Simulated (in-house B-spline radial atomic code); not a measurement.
# Md⁶⁸⁺: excited configurations in jj coupling

How much energy does it take to promote electrons of Md⁶⁸⁺ to other shells? Each configuration is solved by itself and compared with the reference.

The numbers are computed with in-house B-spline radial atomic code version 1 (Dirac-Hartree-Fock, average of configuration, Fermi nucleus, basis-set limit), except any that are marked as measured or tabulated.

## 1. Starting point

| Property | Result |
| --- | --- |
| element | mendelevium (Z = 101) |
| charge | +68 |
| electrons | 33 |
| configuration | 1s2 2s2 2p6 3s2 3p6 3d10 4s2 4p-2 4p+1 |
| Hamiltonian | Dirac-Coulomb |
| nucleus | Fermi, rms radius 5.892 fm |

In configurations, a minus sign after the shell means j = l − 1/2 and a plus sign j = l + 1/2; the count of electrons follows.

Settings of the run:

```ini
Z = 101
electrons = 33.0
configuration = 1s2 2s2 2p6 3s2 3p6 3d10 4s2 4p-2 4p+1
hamiltonian = dirac
method = hf
spin_polarised = False
nucleus = fermi
rms_radius = 5.892056891708521
mass_number = 258
atomic_mass = 258.098433634
speed_of_light = 137.035999084
```

This reference run was done before. Its total energy is -31627.780553 hartree, and its levels are (the highest eight at most):

```csv
orbital,occupation,energy (eV),<r> (bohr)
3s1/2,2,-11717.2,0.1252
3p1/2,2,-11305.9,0.1168
3p3/2,4,-9767.97,0.1359
3d3/2,4,-9156.87,0.1164
3d5/2,6,-8861.10,0.1219
4s1/2,2,-5690.02,0.2498
4p1/2,2,-5506.38,0.2443
4p3/2,1,-4980.12,0.2711
```

## 2. 1s2 2s2 2p6 3s2 3p6 3d-4 3d+5 4s2 4p+3 8g-1

The settings differ from step 1 so:

```diff
@@ -2,3 +2,3 @@
 electrons = 33.0
-configuration = 1s2 2s2 2p6 3s2 3p6 3d10 4s2 4p-2 4p+1
+configuration = 1s2 2s2 2p6 3s2 3p6 3d-4 3d+5 4s2 4p+3 8g-1
 hamiltonian = dirac
```

The program writes no log. Results of the run, from its result record (rounded, main fields):

```text
{
  "status": "converged",
  "iterations": 8,
  "energy [hartree]": {"total": -31300.6951661, "kinetic": 41674.4765142, "nuclear": -77257.7877143, "coulomb": 4646.42627266, "exact_exchange": -363.810238638},
  "breit [hartree]": {"gaunt": 54.96376, "retardation": -5.484987, "frequency_dependence": -1.585113},
  "qed [hartree]": {"self_energy": 51.46674, "uehling": -15.01033, "wichmann_kroll": 0.8792163},
  "recoil [hartree]": 0.03931539,
  "total_with_corrections [hartree]": -31215.4265679,
  "orbitals [hartree, bohr; first row names the columns]": [
    ["name", "occ", "eps", "<r>"],
    ["1s1/2", 2.0, -5563.2237, 0.01181],
    ["2s1/2", 2.0, -1222.1085, 0.048526],
    ["2p1/2", 2.0, -1187.8051, 0.03875],
    ["2p3/2", 4.0, -960.29, 0.050144],
    ["3s1/2", 2.0, -436.77765, 0.12474],
    ["3p1/2", 2.0, -421.64405, 0.11647],
    ["3p3/2", 4.0, -364.83868, 0.13522],
    ["3d3/2", 4.0, -343.04941, 0.11572],
    ["3d5/2", 5.0, -332.09592, 0.12114],
    ["4s1/2", 2.0, -212.66215, 0.2482],
    ["4p3/2", 3.0, -186.22044, 0.26892],
    ["8g7/2", 1.0, -37.783712, 1.2223]
  ],
  "sum_r [bohr^k]": {"-1": 765.2514, "1": 5.016039, "2": 2.398156},
  "energy_minus_base [hartree]": 327.085387,
  "energy_minus_base_with_corrections [hartree]": 326.302654
}
```

It took 0.63 s on 1 thread, shared host.

energy_minus_base is the energy less that of the reference run.

Radial density 4πr²n(r) and radial functions P(r) = rR(r):

```csv
r (bohr),4πr²n,3d5/2,4p3/2,8g7/2
0.00134,53.93,0.0002,0.0177,0.0000
0.00205,83.43,0.0007,0.0376,0.0000
0.00313,119.2,0.0023,0.0781,0.0000
0.00479,152.1,0.0076,0.1578,0.0000
0.00732,165.7,0.0242,0.3031,0.0000
0.0112,152.5,0.0735,0.5406,0.0000
0.0171,142.3,0.2086,0.8476,0.0001
0.0262,174.9,0.5423,1.0616,0.0007
0.0400,192.1,1.2135,0.7877,0.0040
0.0612,144.7,2.2090,-0.2988,0.0220
0.0936,164.2,2.9476,-1.4232,0.1001
0.143,120.5,2.4948,-0.5623,0.3390
0.219,42.01,1.0679,1.8648,0.6675
0.335,16.45,0.1645,1.8852,0.1755
0.512,1.089,0.0054,0.3896,-0.7189
0.782,0.6694,0.0000,0.0115,0.8175
1.20,0.7423,0.0000,0.0000,-0.8612
1.83,0.2745,0.0000,0.0000,-0.5239
2.80,3.961e-05,0.0000,0.0000,-0.0063
4.28,5.698e-10,0.0000,0.0000,0.0000
```

On the record's full grid the radial density has clear maxima near r = 0.0073, 0.032, 0.094, 0.78, 1.5 bohr.

## 3. 1s2 2s2 2p6 3s2 3p6 3d10 4s2 4p-1 4p+1 6g+1

The settings differ from step 2 so:

```diff
@@ -2,3 +2,3 @@
 electrons = 33.0
-configuration = 1s2 2s2 2p6 3s2 3p6 3d-4 3d+5 4s2 4p+3 8g-1
+configuration = 1s2 2s2 2p6 3s2 3p6 3d10 4s2 4p-1 4p+1 6g+1
 hamiltonian = dirac
```

Main fields:

```text
{
  "status": "converged",
  "iterations": 8,
  "energy [hartree]": {"total": -31492.478494, "kinetic": 41908.6830241, "nuclear": -77810.9548244, "coulomb": 4781.26597017, "exact_exchange": -371.472663895},
  "breit [hartree]": {"gaunt": 55.30313, "retardation": -5.498396, "frequency_dependence": -1.522205},
  "qed [hartree]": {"self_energy": 51.43204, "uehling": -15.02389, "wichmann_kroll": 0.8801592},
  "recoil [hartree]": 0.03909173,
  "total_with_corrections [hartree]": -31406.8685653,
  "orbitals [hartree, bohr; first row names the columns]": [
    ["name", "occ", "eps", "<r>"],
    ["1s1/2", 2.0, -5557.8499, 0.01181],
    ["2s1/2", 2.0, -1216.8675, 0.048541],
    ["2p1/2", 2.0, -1182.6354, 0.038749],
    ["2p3/2", 4.0, -955.10624, 0.050181],
    ["3s1/2", 2.0, -432.99622, 0.12508],
    ["3p1/2", 2.0, -417.78455, 0.11678],
    ["3p3/2", 4.0, -361.31206, 0.1357],
    ["3d3/2", 4.0, -338.93552, 0.11623],
    ["3d5/2", 6.0, -328.07591, 0.12169],
    ["4s1/2", 2.0, -210.45404, 0.24916],
    ["4p1/2", 1.0, -204.13657, 0.24341],
    ["4p3/2", 1.0, -184.47365, 0.27023],
    ["6g9/2", 1.0, -67.029018, 0.62458]
  ],
  "sum_r [bohr^k]": {"-1": 770.7285, "1": 4.257029, "2": 1.072799},
  "energy_minus_base [hartree]": 135.302059,
  "energy_minus_base_with_corrections [hartree]": 134.860657
}
```

Run time: 0.62 s. Hardware: 1 thread, shared host.

## 4. 1s2 2s2 2p6 3s2 3p6 3d10 4s1 4p-1 4p+2 4f+1

The settings differ from step 3 so:

```diff
@@ -2,3 +2,3 @@
 electrons = 33.0
-configuration = 1s2 2s2 2p6 3s2 3p6 3d10 4s2 4p-1 4p+1 6g+1
+configuration = 1s2 2s2 2p6 3s2 3p6 3d10 4s1 4p-1 4p+2 4f+1
 hamiltonian = dirac
```

Main fields:

```text
{
  "status": "converged",
  "iterations": 8,
  "energy [hartree]": {"total": -31557.487921, "kinetic": 41909.3504116, "nuclear": -77945.248176, "coulomb": 4848.65558461, "exact_exchange": -370.24574121},
  "breit [hartree]": {"gaunt": 55.33332, "retardation": -5.529127, "frequency_dependence": -1.553904},
  "qed [hartree]": {"self_energy": 51.18852, "uehling": -14.93681, "wichmann_kroll": 0.8754754},
  "recoil [hartree]": 0.03886397,
  "total_with_corrections [hartree]": -31472.071579,
  "orbitals [hartree, bohr; first row names the columns]": [
    ["name", "occ", "eps", "<r>"],
    ["1s1/2", 2.0, -5555.6538, 0.01181],
    ["2s1/2", 2.0, -1214.4499, 0.048547],
    ["2p1/2", 2.0, -1180.2874, 0.038748],
    ["2p3/2", 4.0, -952.79928, 0.050178],
    ["3s1/2", 2.0, -430.68624, 0.12526],
    ["3p1/2", 2.0, -415.50618, 0.11684],
    ["3p3/2", 4.0, -359.23634, 0.13579],
    ["3d3/2", 4.0, -336.66613, 0.11632],
    ["3d5/2", 6.0, -325.94714, 0.12183],
    ["4s1/2", 1.0, -209.28914, 0.24971],
    ["4p1/2", 1.0, -202.32018, 0.24416],
    ["4p3/2", 2.0, -182.80604, 0.27127],
    ["4f7/2", 1.0, -158.19981, 0.23784]
  ],
  "sum_r [bohr^k]": {"-1": 772.0561, "1": 3.896778, "2": 0.7114815},
  "energy_minus_base [hartree]": 70.2926318,
  "energy_minus_base_with_corrections [hartree]": 69.6576433
}
```

Wall time 0.58 s (1 thread, shared host).

## 5. Run with 1s2 2s2 2p6 3s2 3p6 3d-4 3d+5 4s2 4p-2 4p+1 7p+1

The settings differ from step 4 so:

```diff
@@ -2,3 +2,3 @@
 electrons = 33.0
-configuration = 1s2 2s2 2p6 3s2 3p6 3d10 4s1 4p-1 4p+2 4f+1
+configuration = 1s2 2s2 2p6 3s2 3p6 3d-4 3d+5 4s2 4p-2 4p+1 7p+1
 hamiltonian = dirac
```

Main fields:

```text
{
  "status": "converged",
  "iterations": 12,
  "energy [hartree]": {"total": -31356.7216053, "kinetic": 41851.9498966, "nuclear": -77524.4434963, "coulomb": 4680.68627317, "exact_exchange": -364.914278776},
  "breit [hartree]": {"gaunt": 55.35413, "retardation": -5.49092, "frequency_dependence": -1.510397},
  "qed [hartree]": {"self_energy": 51.50022, "uehling": -15.0494, "wichmann_kroll": 0.8818982},
  "recoil [hartree]": 0.03887496,
  "total_with_corrections [hartree]": -31270.9971932,
  "orbitals [hartree, bohr; first row names the columns]": [
    ["name", "occ", "eps", "<r>"],
    ["1s1/2", 2.0, -5561.1802, 0.011811],
    ["2s1/2", 2.0, -1220.8093, 0.048536],
    ["2p1/2", 2.0, -1186.7369, 0.038744],
    ["2p3/2", 4.0, -958.9254, 0.05016],
    ["3s1/2", 2.0, -435.77481, 0.12484],
    ["3p1/2", 2.0, -420.98803, 0.11636],
    ["3p3/2", 4.0, -363.7594, 0.13535],
    ["3d3/2", 4.0, -342.14019, 0.11581],
    ["3d5/2", 5.0, -331.08149, 0.12123],
    ["4s1/2", 2.0, -212.10221, 0.24822],
    ["4p1/2", 2.0, -205.45009, 0.2426],
    ["4p3/2", 1.0, -185.02786, 0.27011],
    ["7p3/2", 1.0, -55.131119, 0.93695]
  ],
  "sum_r [bohr^k]": {"-1": 767.8922, "1": 4.680724, "2": 1.662471},
  "energy_minus_base [hartree]": 271.058947,
  "energy_minus_base_with_corrections [hartree]": 270.732029
}
```

Wall time 0.81 s (1 thread, shared host).

## 6. 1s2 2s2 2p6 3s2 3p6 3d10 4s1 4p-2 4p+1 5f+1

The settings differ from step 5 so:

```diff
@@ -2,3 +2,3 @@
 electrons = 33.0
-configuration = 1s2 2s2 2p6 3s2 3p6 3d-4 3d+5 4s2 4p-2 4p+1 7p+1
+configuration = 1s2 2s2 2p6 3s2 3p6 3d10 4s1 4p-2 4p+1 5f+1
 hamiltonian = dirac
```

Main fields:

```text
{
  "status": "converged",
  "iterations": 8,
  "energy [hartree]": {"total": -31518.5097597, "kinetic": 41930.9944216, "nuclear": -77890.5159241, "coulomb": 4812.72732161, "exact_exchange": -371.715578757},
  "breit [hartree]": {"gaunt": 55.48075, "retardation": -5.518252, "frequency_dependence": -1.515331},
  "qed [hartree]": {"self_energy": 51.20555, "uehling": -14.95711, "wichmann_kroll": 0.8768556},
  "recoil [hartree]": 0.03871934,
  "total_with_corrections [hartree]": -31432.898583,
  "orbitals [hartree, bohr; first row names the columns]": [
    ["name", "occ", "eps", "<r>"],
    ["1s1/2", 2.0, -5556.4987, 0.01181],
    ["2s1/2", 2.0, -1215.6608, 0.048551],
    ["2p1/2", 2.0, -1181.6159, 0.038744],
    ["2p3/2", 4.0, -953.97504, 0.050186],
    ["3s1/2", 2.0, -431.93896, 0.12525],
    ["3p1/2", 2.0, -416.96646, 0.11669],
    ["3p3/2", 4.0, -360.38844, 0.13575],
    ["3d3/2", 4.0, -338.00335, 0.1163],
    ["3d5/2", 6.0, -327.14994, 0.12175],
    ["4s1/2", 1.0, -210.18687, 0.24916],
    ["4p1/2", 2.0, -203.06418, 0.24378],
    ["4p3/2", 1.0, -183.63906, 0.27067],
    ["5f7/2", 1.0, -99.814848, 0.42993]
  ],
  "sum_r [bohr^k]": {"-1": 771.5145, "1": 4.058872, "2": 0.8414167},
  "energy_minus_base [hartree]": 109.270793,
  "energy_minus_base_with_corrections [hartree]": 108.830639
}
```

It took 0.58 s on 1 thread, shared host.

## 7. Configuration 1s2 2s2 2p6 3s2 3p6 3d10 4s2 4p-1 4p+2

The settings differ from step 6 so:

```diff
@@ -2,3 +2,3 @@
 electrons = 33.0
-configuration = 1s2 2s2 2p6 3s2 3p6 3d10 4s1 4p-2 4p+1 5f+1
+configuration = 1s2 2s2 2p6 3s2 3p6 3d10 4s2 4p-1 4p+2
 hamiltonian = dirac
```

Main fields:

```text
{
  "status": "converged",
  "iterations": 8,
  "energy [hartree]": {"total": -31608.5544542, "kinetic": 42034.5098327, "nuclear": -78121.8938864, "coulomb": 4853.74926325, "exact_exchange": -374.919663763},
  "breit [hartree]": {"gaunt": 55.57593, "retardation": -5.5497, "frequency_dependence": -1.549494},
  "qed [hartree]": {"self_energy": 51.46668, "uehling": -15.02124, "wichmann_kroll": 0.8800552},
  "recoil [hartree]": 0.03912258,
  "total_with_corrections [hartree]": -31522.7130917,
  "orbitals [hartree, bohr; first row names the columns]": [
    ["name", "occ", "eps", "<r>"],
    ["1s1/2", 2.0, -5554.8371, 0.01181],
    ["2s1/2", 2.0, -1214.2701, 0.04855],
    ["2p1/2", 2.0, -1179.9103, 0.038758],
    ["2p3/2", 4.0, -952.55997, 0.050192],
    ["3s1/2", 2.0, -430.95769, 0.12516],
    ["3p1/2", 2.0, -415.6623, 0.11687],
    ["3p3/2", 4.0, -359.36611, 0.13581],
    ["3d3/2", 4.0, -336.81309, 0.11636],
    ["3d5/2", 6.0, -326.00026, 0.12182],
    ["4s1/2", 2.0, -209.26384, 0.24976],
    ["4p1/2", 1.0, -202.71819, 0.24405],
    ["4p3/2", 2.0, -183.1228, 0.27102]
  ],
  "sum_r [bohr^k]": {"-1": 773.807, "1": 3.90831, "2": 0.7181896},
  "energy_minus_base [hartree]": 19.2260986,
  "energy_minus_base_with_corrections [hartree]": 19.0161306
}
```

Run time: 0.46 s. Hardware: 1 thread, shared host.

## 8. 1s2 2s2 2p6 3s2 3p6 3d10 4s2 4p+3

The settings differ from step 7 so:

```diff
@@ -2,3 +2,3 @@
 electrons = 33.0
-configuration = 1s2 2s2 2p6 3s2 3p6 3d10 4s2 4p-1 4p+2
+configuration = 1s2 2s2 2p6 3s2 3p6 3d10 4s2 4p+3
 hamiltonian = dirac
```

Main fields:

```text
{
  "status": "converged",
  "iterations": 8,
  "energy [hartree]": {"total": -31589.0734827, "kinetic": 41956.1654525, "nuclear": -78012.2459341, "coulomb": 4843.75892507, "exact_exchange": -376.751926172},
  "breit [hartree]": {"gaunt": 55.41024, "retardation": -5.551028, "frequency_dependence": -1.588395},
  "qed [hartree]": {"self_energy": 51.45332, "uehling": -15.0019, "wichmann_kroll": 0.8787328},
  "recoil [hartree]": 0.03933785,
  "total_with_corrections [hartree]": -31503.4331769,
  "orbitals [hartree, bohr; first row names the columns]": [
    ["name", "occ", "eps", "<r>"],
    ["1s1/2", 2.0, -5555.6354, 0.01181],
    ["2s1/2", 2.0, -1214.7351, 0.048547],
    ["2p1/2", 2.0, -1180.2509, 0.038762],
    ["2p3/2", 4.0, -953.06087, 0.050184],
    ["3s1/2", 2.0, -431.31631, 0.12511],
    ["3p1/2", 2.0, -415.84374, 0.11687],
    ["3p3/2", 4.0, -359.76733, 0.13575],
    ["3d3/2", 4.0, -337.11901, 0.11632],
    ["3d5/2", 6.0, -326.36272, 0.12179],
    ["4s1/2", 2.0, -209.42386, 0.24975],
    ["4p3/2", 3.0, -183.23024, 0.27091]
  ],
  "sum_r [bohr^k]": {"-1": 772.7211, "1": 3.934204, "2": 0.7332476},
  "energy_minus_base [hartree]": 38.7070701,
  "energy_minus_base_with_corrections [hartree]": 38.2960454
}
```

Wall time 0.43 s (1 thread, shared host).

## 9. Energies above the reference

| net move | configuration | energy above the reference (eV) | with Breit, QED, recoil (eV) | largest <r> (bohr) |
| --- | --- | --- | --- | --- |
| 4p1/2 → 4p3/2 | 1s2 2s2 2p6 3s2 3p6 3d10 4s2 4p-1 4p+2 | 523.17 | 517.46 | 0.271 |
| 2×4p1/2 → 2×4p3/2 | 1s2 2s2 2p6 3s2 3p6 3d10 4s2 4p+3 | 1053.27 | 1042.09 | 0.271 |
| 4p1/2, 4s → 4f7/2, 4p3/2 | 1s2 2s2 2p6 3s2 3p6 3d10 4s1 4p-1 4p+2 4f+1 | 1912.76 | 1895.48 | 0.271 |
| 4s → 5f7/2 | 1s2 2s2 2p6 3s2 3p6 3d10 4s1 4p-2 4p+1 5f+1 | 2973.41 | 2961.43 | 0.430 |
| 4p1/2 → 6g9/2 | 1s2 2s2 2p6 3s2 3p6 3d10 4s2 4p-1 4p+1 6g+1 | 3681.76 | 3669.75 | 0.625 |
| 3d5/2 → 7p3/2 | 1s2 2s2 2p6 3s2 3p6 3d-4 3d+5 4s2 4p-2 4p+1 7p+1 | 7375.89 | 7366.99 | 0.937 |
| 3d5/2, 2×4p1/2 → 2×4p3/2, 8g7/2 | 1s2 2s2 2p6 3s2 3p6 3d-4 3d+5 4s2 4p+3 8g-1 | 8900.45 | 8879.15 | 1.22 |

What this shows: The energies run from 523.17 eV (4p1/2 → 4p3/2) to 8900.45 eV (3d5/2, 2×4p1/2 → 2×4p3/2, 8g7/2). 2 of them lie more than 2 % above the ionisation threshold that Koopmans' theorem gives (4980.12 eV), where such states can decay by emitting an electron. Two partly filled shells share a symmetry and can mix in the average, which may lower the energy, for: 3d5/2 → 7p3/2. These are averages over configurations, without correlation, not spectroscopic levels.
